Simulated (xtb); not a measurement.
# GFN0-xTB (hydrogen mass 4 u, md dump 20 fs, md temperature 298.15 K, md time 0.2 ps) run of C2H7AlN (SMILES C[N](C)[AlH])

We compute a short trajectory of C2H7AlN. The job is set up through a Python script.

The results are computed with xtb 6.7.1.

7 further runs of the same task are left out: 7 set aside as unsound or not needed.

## Step 1: The structure to begin with

The species is C2H7AlN (11 atoms), meant as a doublet with charge 0. As SMILES, `C[N](C)[AlH]`. The shape is built from the SMILES string. This is one conformer, not always the lowest. The run starts from this shape.

Bond lengths: C1–N2 1.467 Å, N2–C3 1.467 Å, N2–Al4 1.935 Å, C1–H5 1.111 Å, C1–H6 1.111 Å, C1–H7 1.113 Å, C3–H8 1.111 Å, C3–H9 1.113 Å, C3–H10 1.111 Å, Al4–H11 1.597 Å. Some angles: C1–N2–C3 110.1°, C1–N2–Al4 110.1°, C3–N2–Al4 110.1°, N2–C1–H5 110.1°, N2–C1–H6 110.1°, N2–C1–H7 111.4°, N2–C3–H8 110.1°, N2–C3–H9 111.4°, N2–C3–H10 110.1°, N2–Al4–H11 119.8°.

## Step 2: A short trajectory at GFN0-xTB (hydrogen mass 4 u, md dump 20 fs, md temperature 298.15 K, md time 0.2 ps)

File xtb.inp:

```
$md
   temp=298.15
   time=0.2
   step=2
   dump=20
   hmass=4
   shake=2
$end
```

File embedded.xyz:

```xyz
11

C      0.264698    1.267273   -0.075164
N      0.026477   -0.035913   -0.705822
C     -1.069701   -0.732724   -0.023457
Al     1.636307   -1.108379   -0.643381
H      1.073412    1.808613   -0.611952
H     -0.649216    1.896222   -0.141487
H      0.548627    1.154926    0.995479
H     -2.002904   -0.132684   -0.089031
H     -0.831374   -0.913420    1.048954
H     -1.271409   -1.705801   -0.521092
H      2.275083   -1.498113    0.766954
```

File job.py:

```python
from pathlib import Path
import subprocess as sp
from rdkit import Chem
from rdkit.Chem import AllChem

smiles = "C[N](C)[AlH]"
molecule = Chem.AddHs(Chem.MolFromSmiles(smiles))
params = AllChem.ETKDGv3()
params.randomSeed = 282
AllChem.EmbedMolecule(molecule, params)
AllChem.UFFOptimizeMolecule(molecule)
Path("embedded.xyz").write_text(Chem.MolToXYZBlock(molecule))

cmd = ["xtb", "embedded.xyz", "-I", "xtb.inp", "--md", "--uhf", "1", "--gfn", "0", "-P", "1"]
with open("xtb.out", "w") as log:
    sp.run(cmd, stdout=log, stderr=sp.DEVNULL)
print(open("xtb.out").read())
```

Run with:

```bash
$ python job.py
```

The log of the run:

```text
* xtb version 6.7.1
[...]
          :  # basis functions                  36          :
[...]
          :  # electrons                        23          :
[...]
 Zeroth order Hamiltonian       ...        0 min,  0.000 sec ( 10.707%)
[...]
         ::                     SUMMARY                     ::
         :::::::::::::::::::::::::::::::::::::::::::::::::::::
         :: total energy             -12.378096135672 Eh    ::
         :: gradient norm              0.039169241444 Eh/a0 ::
         :: HOMO-LUMO gap              4.089863598633 eV    ::
         ::.................................................::
         :: H0 energy                -12.402149378141 Eh    ::
         :: repulsion energy           0.123185043707 Eh    ::
         :: electrostat energy        -0.070751990992 Eh    ::
         :: -> Gsolv                   0.000000000000 Eh    ::
         ::    -> Gsasa                0.000000000000 Eh    ::
         ::    -> Gshift               0.000000000000 Eh    ::
         :: dispersion energy         -0.002664174795 Eh    ::
         :: short-range corr.         -0.025715635451 Eh    ::
         :: add. restraining           0.000000000000 Eh    ::
         :: total charge               0.000000000000 e     ::
         :::::::::::::::::::::::::::::::::::::::::::::::::::::
[...]
        12        1.0000           -0.3568214              -9.7096 (HOMO)
        13                         -0.2065217              -5.6197 (LUMO)
[...]
     #   Z          covCN         q      C6AA      α(0)
     1   6 C        3.776     0.057    21.996     6.763
     2   7 N        2.588    -0.652    36.021     8.985
     3   6 C        3.776     0.057    21.996     6.763
     4  13 Al       1.823     0.332   234.200    35.685
     5   1 H        0.921     0.047     2.355     2.400
     6   1 H        0.921     0.054     2.272     2.357
     7   1 H        0.921     0.035     2.522     2.483
     8   1 H        0.921     0.054     2.272     2.357
     9   1 H        0.921     0.035     2.522     2.483
    10   1 H        0.921     0.047     2.355     2.400
    11   1 H        0.868    -0.066     4.523     3.330
[...]
     #   Z sym  total        # sym  WBO       # sym  WBO       # sym  WBO
 ---------------------------------------------------------------------------
     1   6 C    3.946 --     2 N    0.989     6 H    0.973     7 H    0.956
                             5 H    0.956
     2   7 N    2.686 --     1 C    0.989     3 C    0.989     4 Al   0.658
     3   6 C    3.946 --     2 N    0.989     8 H    0.973     9 H    0.956
                            10 H    0.956
     4  13 Al   1.758 --    11 H    0.879     2 N    0.658
     5   1 H    0.986 --     1 C    0.956
     6   1 H    0.987 --     1 C    0.973
     7   1 H    0.978 --     1 C    0.956
     8   1 H    0.987 --     3 C    0.973
     9   1 H    0.978 --     3 C    0.956
    10   1 H    0.986 --     3 C    0.956
    11   1 H    0.894 --     4 Al   0.879
[...]
          | TOTAL ENERGY              -12.378096135672 Eh   |
          | GRADIENT NORM               0.039169241444 Eh/α |
          | HOMO-LUMO GAP               4.089863598633 eV   |
           -------------------------------------------------
[...]
```

Wall time 0.4 s (1 thread of Intel Xeon Platinum 8488C (Sapphire Rapids), shared host).

Steps, from the record of the run:

```tsv
step	potential energy change (eV)
0	0.0000
1	-0.0276
2	0.0814
3	0.1267
4	0.0473
5	0.1182
6	0.3153
7	0.3519
8	0.2707
9	0.1945
```

## Step 3: What came out

Level: GFN0-xTB (hydrogen mass 4 u, md dump 20 fs, md temperature 298.15 K, md time 0.2 ps).

```
                          quantity         value
potential energy of the last frame  -12.37095 Eh
```
